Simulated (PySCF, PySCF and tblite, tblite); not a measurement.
# C4H8BrNO2: conformers and averaged spectra, part 3 of 3

PySCF and tblite. Atoms count from 0. Earlier steps stand in the parts before.

## Step 13: Shieldings, conformer 1: BHandHLYP/pcSseg-1 in dimethylsulfoxide

The job: settings as JSON, then the geometry in Å.

```
{"job": {"xc": "BHandHLYP", "basis": "pcSseg-1", "solvent": "dimethylsulfoxide", "scf": {"conv": 1e-06}, "kind": "nmr", "pop": false}, "charge": 0, "multiplicity": 1}
C      1.795952    -0.908513     0.436202
O      0.732402    -0.046316     0.762298
C      0.163411     0.608059    -0.348174
C     -0.643289     1.795146     0.163163
Br    -1.990621     1.216362     1.428105
C     -0.756369    -0.304234    -1.186679
N     -1.271450    -1.331493    -0.492629
O     -0.976278    -0.076504    -2.354283
H      2.626518    -0.352060    -0.012502
H      1.481369    -1.694507    -0.258223
H      2.121166    -1.355689     1.373118
H      0.945991     0.998284    -1.020182
H     -0.003822     2.493705     0.700492
H     -1.159387     2.291781    -0.656537
H     -1.956689    -1.928033    -0.925253
H     -1.116504    -1.397044     0.500956
```

The program printed:

```text
final grid: 134296 points
cycle   1  E = -2935.9109928640  dE =  1.494e-01  |g| = 1.070e+00  |ddm| = 3.538e+00
cycle   2  E = -2935.8049807980  dE =  1.060e-01  |g| = 1.254e+00  |ddm| = 1.528e+00
cycle   3  E = -2936.0742795111  dE = -2.693e-01  |g| = 1.817e-01  |ddm| = 1.019e+00
cycle   4  E = -2936.0791699986  dE = -4.890e-03  |g| = 6.383e-02  |ddm| = 1.349e-01
cycle   5  E = -2936.0798173538  dE = -6.474e-04  |g| = 1.522e-02  |ddm| = 4.707e-02
cycle   6  E = -2936.0798604788  dE = -4.312e-05  |g| = 3.783e-03  |ddm| = 1.322e-02
cycle   7  E = -2936.0798628790  dE = -2.400e-06  |g| = 1.062e-03  |ddm| = 4.177e-03
cycle   8  E = -2936.0798631713  dE = -2.923e-07  |g| = 3.846e-04  |ddm| = 1.427e-03
converged SCF energy = -2936.0798631713

GIAO shielding tensors (ppm)
atom      isotropic    diamagn.    paramagn.     s11        s22        s33       span
  0 C      128.636     243.476    -114.839     96.577    104.529    184.803     88.226
  1 O      302.740     400.131     -97.391    271.091    294.628    342.501     71.410
  2 C      103.358     245.080    -141.723     84.689     94.878    130.505     45.816
  3 C      139.128     244.083    -104.955    111.324    147.763    158.297     46.974
  4 Br    2498.230    3123.283    -625.053   2173.527   2321.201   2999.964    826.437
  5 C        5.559     247.984    -242.424    -80.005     -1.607     98.290    178.295
  6 N      143.347     323.951    -180.603     29.319    180.461    220.263    190.944
  7 O      -27.567     401.923    -429.490   -268.856   -152.848    339.003    607.859
  8 H       28.351      28.788      -0.437     24.044     25.583     35.428     11.384
  9 H       28.324      29.746      -1.422     23.492     27.061     34.418     10.926
 10 H       27.976      28.613      -0.636     23.539     25.142     35.248     11.710
 11 H       27.897      31.098      -3.200     24.578     27.297     31.817      7.239
 12 H       27.747      28.264      -0.517     20.960     26.344     35.936     14.976
 13 H       28.038      27.982       0.056     21.707     26.493     35.913     14.206
 14 H       26.313      29.192      -2.880     21.229     22.740     34.970     13.741
 15 H       25.263      32.686      -7.423     21.587     26.482     27.721      6.135
```

Wall time 1.9 min (1 thread of Intel Xeon at 2.50GHz, shared host); peak memory 1.2 GiB.

In short: HOMO -8.79 eV, LUMO 1.31 eV; dipole 3.35 D.

## Step 14: Shieldings, conformer 2: BHandHLYP/pcSseg-1 in dimethylsulfoxide

The job: settings as JSON, then the geometry in Å.

```
{"job": {"xc": "BHandHLYP", "basis": "pcSseg-1", "solvent": "dimethylsulfoxide", "scf": {"conv": 1e-06}, "kind": "nmr", "pop": false}, "charge": 0, "multiplicity": 1}
C     -1.186259    -1.787683     0.216283
O     -0.107223    -1.007013    -0.244439
C      0.175373     0.134310     0.523145
C     -0.886983     1.231266     0.407457
Br    -1.262506     1.584001    -1.464037
C      1.516817     0.742161     0.066798
N      1.936108     0.303601    -1.125375
O      2.083471     1.570582     0.742505
H     -1.069218    -2.034245     1.277509
H     -1.166698    -2.701746    -0.373619
H     -2.148716    -1.288851     0.064432
H      0.271972    -0.123248     1.592003
H     -1.831121     0.944454     0.868490
H     -0.516830     2.154561     0.850035
H      1.396303    -0.381155    -1.627189
H      2.787912     0.667947    -1.517911
```

The program printed:

```text
final grid: 134296 points
cycle   1  E = -2935.9144983026  dE =  1.481e-01  |g| = 1.065e+00  |ddm| = 3.532e+00
cycle   2  E = -2935.8154344187  dE =  9.906e-02  |g| = 1.232e+00  |ddm| = 1.519e+00
cycle   3  E = -2936.0755098665  dE = -2.601e-01  |g| = 1.797e-01  |ddm| = 1.010e+00
cycle   4  E = -2936.0802855358  dE = -4.776e-03  |g| = 6.203e-02  |ddm| = 1.317e-01
cycle   5  E = -2936.0808919547  dE = -6.064e-04  |g| = 1.512e-02  |ddm| = 4.566e-02
cycle   6  E = -2936.0809341576  dE = -4.220e-05  |g| = 3.725e-03  |ddm| = 1.305e-02
cycle   7  E = -2936.0809364127  dE = -2.255e-06  |g| = 1.046e-03  |ddm| = 4.022e-03
cycle   8  E = -2936.0809366893  dE = -2.766e-07  |g| = 3.519e-04  |ddm| = 1.385e-03
converged SCF energy = -2936.0809366893

GIAO shielding tensors (ppm)
atom      isotropic    diamagn.    paramagn.     s11        s22        s33       span
  0 C      130.518     242.491    -111.974     97.903    109.232    184.419     86.516
  1 O      317.012     400.884     -83.872    279.719    319.788    351.529     71.809
  2 C      104.687     244.255    -139.568     81.796     96.668    135.598     53.802
  3 C      140.399     248.058    -107.659    102.691    143.779    174.727     72.037
  4 Br    2535.471    3123.587    -588.116   2212.995   2362.269   3031.150    818.155
  5 C        5.961     247.133    -241.172    -79.739     -1.426     99.049    178.788
  6 N      144.754     323.732    -178.977     30.516    182.635    221.111    190.595
  7 O       -7.341     401.605    -408.946   -228.358   -140.091    346.426    574.784
  8 H       28.518      28.679      -0.161     24.449     25.444     35.660     11.211
  9 H       27.892      28.380      -0.487     23.519     24.972     35.185     11.666
 10 H       28.151      29.432      -1.280     22.919     27.217     34.318     11.399
 11 H       27.840      30.828      -2.989     23.714     27.161     32.644      8.930
 12 H       27.440      29.807      -2.366     21.983     25.627     34.711     12.728
 13 H       27.960      29.644      -1.684     22.170     25.833     35.877     13.707
 14 H       25.107      33.149      -8.043     19.465     27.104     28.750      9.285
 15 H       26.337      28.443      -2.106     21.346     22.293     35.372     14.026
```

Wall time 1.7 min (1 thread of Intel Xeon at 2.50GHz, shared host); peak memory 1.2 GiB.

Key values: HOMO -8.90 eV, LUMO 1.33 eV; dipole 4.44 D.

## Step 15: Shieldings, conformer 3: BHandHLYP/pcSseg-1 in dimethylsulfoxide

The job: settings as JSON, then the geometry in Å.

```
{"job": {"xc": "BHandHLYP", "basis": "pcSseg-1", "solvent": "dimethylsulfoxide", "scf": {"conv": 1e-06}, "kind": "nmr", "pop": false}, "charge": 0, "multiplicity": 1}
C     -1.690911    -1.211265     0.133945
O     -0.520187    -0.768163    -0.522202
C      0.245058     0.174491     0.189632
C     -0.370348     1.570485     0.252751
Br    -1.542255     1.831296     1.785872
C      1.628183     0.292619    -0.495086
N      1.935533    -0.758348    -1.266495
O      2.355887     1.238366    -0.299823
H     -2.049222    -2.065735    -0.437357
H     -2.467875    -0.442563     0.150987
H     -1.473903    -1.522173     1.161180
H      0.437735    -0.188531     1.215174
H      0.427376     2.306763     0.351321
H     -0.960970     1.768201    -0.641023
H      2.801468    -0.757171    -1.779200
H      1.236833    -1.459329    -1.447242
```

The program printed:

```text
final grid: 134296 points
cycle   1  E = -2935.9130196027  dE =  1.286e-01  |g| = 1.063e+00  |ddm| = 3.547e+00
cycle   2  E = -2935.8163618514  dE =  9.666e-02  |g| = 1.225e+00  |ddm| = 1.533e+00
cycle   3  E = -2936.0733416806  dE = -2.570e-01  |g| = 1.783e-01  |ddm| = 1.021e+00
cycle   4  E = -2936.0779928606  dE = -4.651e-03  |g| = 6.171e-02  |ddm| = 1.307e-01
cycle   5  E = -2936.0785922986  dE = -5.994e-04  |g| = 1.504e-02  |ddm| = 4.554e-02
cycle   6  E = -2936.0786341657  dE = -4.187e-05  |g| = 3.876e-03  |ddm| = 1.262e-02
cycle   7  E = -2936.0786365430  dE = -2.377e-06  |g| = 1.043e-03  |ddm| = 4.170e-03
cycle   8  E = -2936.0786368174  dE = -2.744e-07  |g| = 3.624e-04  |ddm| = 1.404e-03
converged SCF energy = -2936.0786368174

GIAO shielding tensors (ppm)
atom      isotropic    diamagn.    paramagn.     s11        s22        s33       span
  0 C      125.327     242.627    -117.301     97.686    102.631    175.663     77.976
  1 O      302.922     400.398     -97.476    263.754    289.217    355.795     92.041
  2 C      100.073     245.779    -145.706     89.274     95.197    115.748     26.474
  3 C      139.666     245.815    -106.149    114.092    144.898    160.008     45.916
  4 Br    2368.749    3123.250    -754.501   1893.725   2206.398   3006.124   1112.400
  5 C        7.372     245.953    -238.581    -76.643      3.951     94.808    171.451
  6 N      150.853     323.599    -172.746     38.020    184.450    230.089    192.069
  7 O      -15.571     401.708    -417.279   -259.958   -140.747    353.992    613.950
  8 H       27.826      28.543      -0.718     23.202     25.814     34.462     11.260
  9 H       27.661      29.278      -1.617     22.128     28.832     32.023      9.895
 10 H       28.291      29.060      -0.770     24.476     26.984     33.411      8.935
 11 H       27.794      30.697      -2.902     24.875     28.524     29.984      5.108
 12 H       27.071      29.489      -2.417     19.181     26.672     35.361     16.180
 13 H       28.214      29.232      -1.018     22.540     27.945     34.158     11.618
 14 H       26.462      28.166      -1.704     21.961     22.003     35.422     13.460
 15 H       24.878      33.477      -8.600     17.266     28.578     28.789     11.523
```

Run time: 95 s. Hardware: 1 thread of Intel Xeon at 2.50GHz, shared host; peak memory 1.2 GiB.

This run: HOMO -8.83 eV, LUMO 0.97 eV; dipole 4.93 D.

## Step 16: Shieldings, conformer 4: BHandHLYP/pcSseg-1 in dimethylsulfoxide

The job: settings as JSON, then the geometry in Å.

```
{"job": {"xc": "BHandHLYP", "basis": "pcSseg-1", "solvent": "dimethylsulfoxide", "scf": {"conv": 1e-06}, "kind": "nmr", "pop": false}, "charge": 0, "multiplicity": 1}
C      1.895276    -0.686341    -0.545513
O      0.525118    -0.555164    -0.845319
C     -0.294727    -0.348461     0.283958
C     -1.704241    -0.810736    -0.052489
Br    -1.727082    -2.719053    -0.410285
C     -0.386213     1.140454     0.682374
N     -0.078600     1.972872    -0.326434
O     -0.736521     1.490963     1.784541
H      2.289307     0.213888    -0.060729
H      2.399567    -0.842149    -1.496951
H      2.073950    -1.548614     0.105345
H      0.080209    -0.911380     1.151472
H     -2.380264    -0.627463     0.780272
H     -2.062408    -0.322582    -0.957629
H      0.210437     1.594272    -1.213937
H     -0.111405     2.968437    -0.187128
```

The program printed:

```text
final grid: 134296 points
cycle   1  E = -2935.9143931135  dE =  1.301e-01  |g| = 1.068e+00  |ddm| = 3.549e+00
cycle   2  E = -2935.8105310391  dE =  1.039e-01  |g| = 1.247e+00  |ddm| = 1.521e+00
cycle   3  E = -2936.0773378914  dE = -2.668e-01  |g| = 1.804e-01  |ddm| = 1.010e+00
cycle   4  E = -2936.0821242384  dE = -4.786e-03  |g| = 6.281e-02  |ddm| = 1.325e-01
cycle   5  E = -2936.0827490472  dE = -6.248e-04  |g| = 1.516e-02  |ddm| = 4.631e-02
cycle   6  E = -2936.0827920421  dE = -4.299e-05  |g| = 3.879e-03  |ddm| = 1.299e-02
cycle   7  E = -2936.0827945329  dE = -2.491e-06  |g| = 1.058e-03  |ddm| = 4.288e-03
cycle   8  E = -2936.0827948245  dE = -2.916e-07  |g| = 3.819e-04  |ddm| = 1.474e-03
converged SCF energy = -2936.0827948245

GIAO shielding tensors (ppm)
atom      isotropic    diamagn.    paramagn.     s11        s22        s33       span
  0 C      127.127     243.722    -116.595     93.298    104.106    183.976     90.678
  1 O      302.541     399.768     -97.228    267.401    288.393    351.827     84.426
  2 C       99.776     246.131    -146.355     88.266     91.400    119.662     31.396
  3 C      137.870     243.839    -105.969    107.463    143.950    162.196     54.733
  4 Br    2422.887    3122.045    -699.158   1967.656   2249.389   3051.616   1083.959
  5 C        6.289     247.611    -241.321    -77.173     -0.232     96.272    173.444
  6 N      151.594     324.630    -173.036     35.677    181.641    237.464    201.787
  7 O      -27.518     402.230    -429.749   -276.052   -152.321    345.819    621.872
  8 H       28.346      29.996      -1.650     23.725     26.649     34.665     10.940
  9 H       27.930      28.597      -0.667     23.888     24.826     35.077     11.189
 10 H       28.343      29.050      -0.707     23.720     26.587     34.721     11.001
 11 H       28.334      31.647      -3.313     25.954     27.948     31.100      5.146
 12 H       28.008      27.963       0.044     20.511     28.453     35.059     14.548
 13 H       28.131      28.373      -0.242     21.530     27.973     34.891     13.361
 14 H       25.024      33.433      -8.409     18.826     27.595     28.651      9.825
 15 H       26.480      29.273      -2.793     21.557     22.348     35.536     13.980
```

It took 92 s on 1 thread of Intel Xeon at 2.50GHz, shared host; peak memory 1.1 GiB.

Key values: HOMO -8.85 eV, LUMO 0.87 eV; dipole 4.40 D.

## Step 17: Boltzmann average: properties at BHandHLYP/pcSseg-1 in dimethylsulfoxide

The job: settings as JSON, then the geometry in Å.

```
{"job": {"study": "conf", "smiles": "CO[C@H](CBr)C(N)=O", "search": {"seed": 3419, "n_embed": 200, "ff_keep": 26, "window": 1.5, "nmax": 6, "temps": [220, 250, 273.15, 298.15, 500], "t_ref": 298.15, "order": 0.0005, "w0": 200.0}, "level": {"nmr": {"xc": "BHandHLYP", "basis": "pcSseg-1", "solvent": "dimethylsulfoxide", "scf": {"conv": 1e-06}}, "change": "BHandHLYP/pcSseg-1; solvent dimethylsulfoxide; conv 1e-06", "top": 4}, "kind": "conf"}, "charge": 0, "multiplicity": 1}
C      1.895276    -0.686341    -0.545513
O      0.525118    -0.555164    -0.845319
C     -0.294727    -0.348461     0.283958
C     -1.704241    -0.810736    -0.052489
Br    -1.727082    -2.719053    -0.410285
C     -0.386213     1.140454     0.682374
N     -0.078600     1.972872    -0.326434
O     -0.736521     1.490963     1.784541
H      2.289307     0.213888    -0.060729
H      2.399567    -0.842149    -1.496951
H      2.073950    -1.548614     0.105345
H      0.080209    -0.911380     1.151472
H     -2.380264    -0.627463     0.780272
H     -2.062408    -0.322582    -0.957629
H      0.210437     1.594272    -1.213937
H     -0.111405     2.968437    -0.187128
```

The program printed:

```text
conformer  sym    E(xTB)   E(DFT)   G(298.15 K)  weight  dipole/D
    1     C1      0.000    1.053    1.526   0.0518    3.354
    2     C1      0.359    0.419    0.572   0.2595    4.441
    3     C1      0.422    2.498    2.705   0.0071    4.927
    4     C1      0.805    0.000    0.000   0.6816    4.399

mean shielding (ppm) by class
class atoms           220 K      250 K   273.15 K   298.15 K      500 K
  0 C  0            127.916    127.987    128.032    128.072    128.217
  1 O  1            305.743    306.002    306.164    306.309    306.881
  2 C  2            100.963    101.083    101.163    101.238    101.591
  3 C  3            138.467    138.526    138.566    138.604    138.806
  4 Br 4           2449.808   2452.406   2454.083   2455.624   2461.713
  5 C  5              6.198      6.187       6.18      6.174       6.16
  6 N  6            149.847    149.649    149.515    149.386    148.742
  7 O  7            -23.044    -22.668    -22.426      -22.2    -21.096
  8 H  8,9,10        28.202     28.201     28.201       28.2     28.192
  9 H  11            28.211     28.198     28.188     28.179     28.126
 10 H  12            27.873      27.86      27.85      27.84     27.781
 11 H  13            28.091     28.087     28.085     28.083     28.074
 12 H  14,15         25.746     25.746     25.746     25.746     25.744
```

Wall time 6.7 min (1 thread of Intel Xeon at 2.50GHz, shared host). This counts the runs that the step sums up.

Against the first level, at 298 K (shieldings, ppm; largest changes first):

```
      atoms  wB97X-D/pcSseg-1 in dichloromethane  BHandHLYP/pcSseg-1 in dimethylsulfoxide  change
        Br4                                 2417                                     2456     +39
         O7                                -27.3                                    -22.2    +5.1
         O1                                302.0                                    306.3    +4.4
         C5                                 10.2                                      6.2    -4.1
         N6                                147.7                                    149.4    +1.7
         C3                                140.0                                    138.6    -1.4
         C2                                100.3                                    101.2    +0.9
         C0                                127.2                                    128.1    +0.9
        H11                                28.09                                    28.18   +0.09
H8, H9, H10                                28.11                                    28.20   +0.09
```

Weights: from PBE0/def2-SVP in dichloromethane energies 1: 7 %, 2: 32 %, 3: 3 %, 4: 58 %; from BHandHLYP/pcSseg-1 in dimethylsulfoxide energies 1: 5 %, 2: 26 %, 3: 1 %, 4: 68 % (with a dispersion term where the level has one and the same thermal terms, so they don't follow from the SCF energies alone). Times: 15 min and 6.7 min.

## Step 18: Summary of results

The summary covers parts 1 to 3.

| quantity | value |
| --- | --- |
| conformers | 4; the first in weight is no. 4 (C1), 58 % at 298 K |
| root-mean-square dipole | 4.07 D |
| averaged $^{13}$C shifts (wB97X-D/pcSseg-1 in dichloromethane) | 177.6, 87.5, 60.6, 47.9 ppm |
| averaged $^{1}$H shifts (wB97X-D/pcSseg-1 in dichloromethane) | 6.02, 4.00, 3.72, 3.71, 3.70 ppm |

What this shows: At 298 K conformer 4 holds 58 % of the ensemble (63 % at 220 K, 49 % at 500 K). xTB puts no. 1 lowest, DFT no. 4. Among conformers over 5 %, H12 differs by 0.51 ppm, while the average moves by 0.08 ppm from 220 to 500 K. Where an open-chain amide-type bond turns slowly on the NMR time scale, such averages don't hold. Protons on O, N, S or Se exchange and bind to solvent, so their values hold for the lone molecule only. Spin-orbit coupling is left out, which matters at and beside the heavy atoms. Going from wB97X-D/pcSseg-1 in dichloromethane to BHandHLYP/pcSseg-1 in dimethylsulfoxide moves Br4 most, by 39 ppm of raw shielding; the energies behind both averages, dispersion terms included where typed, rank the same conformer first.
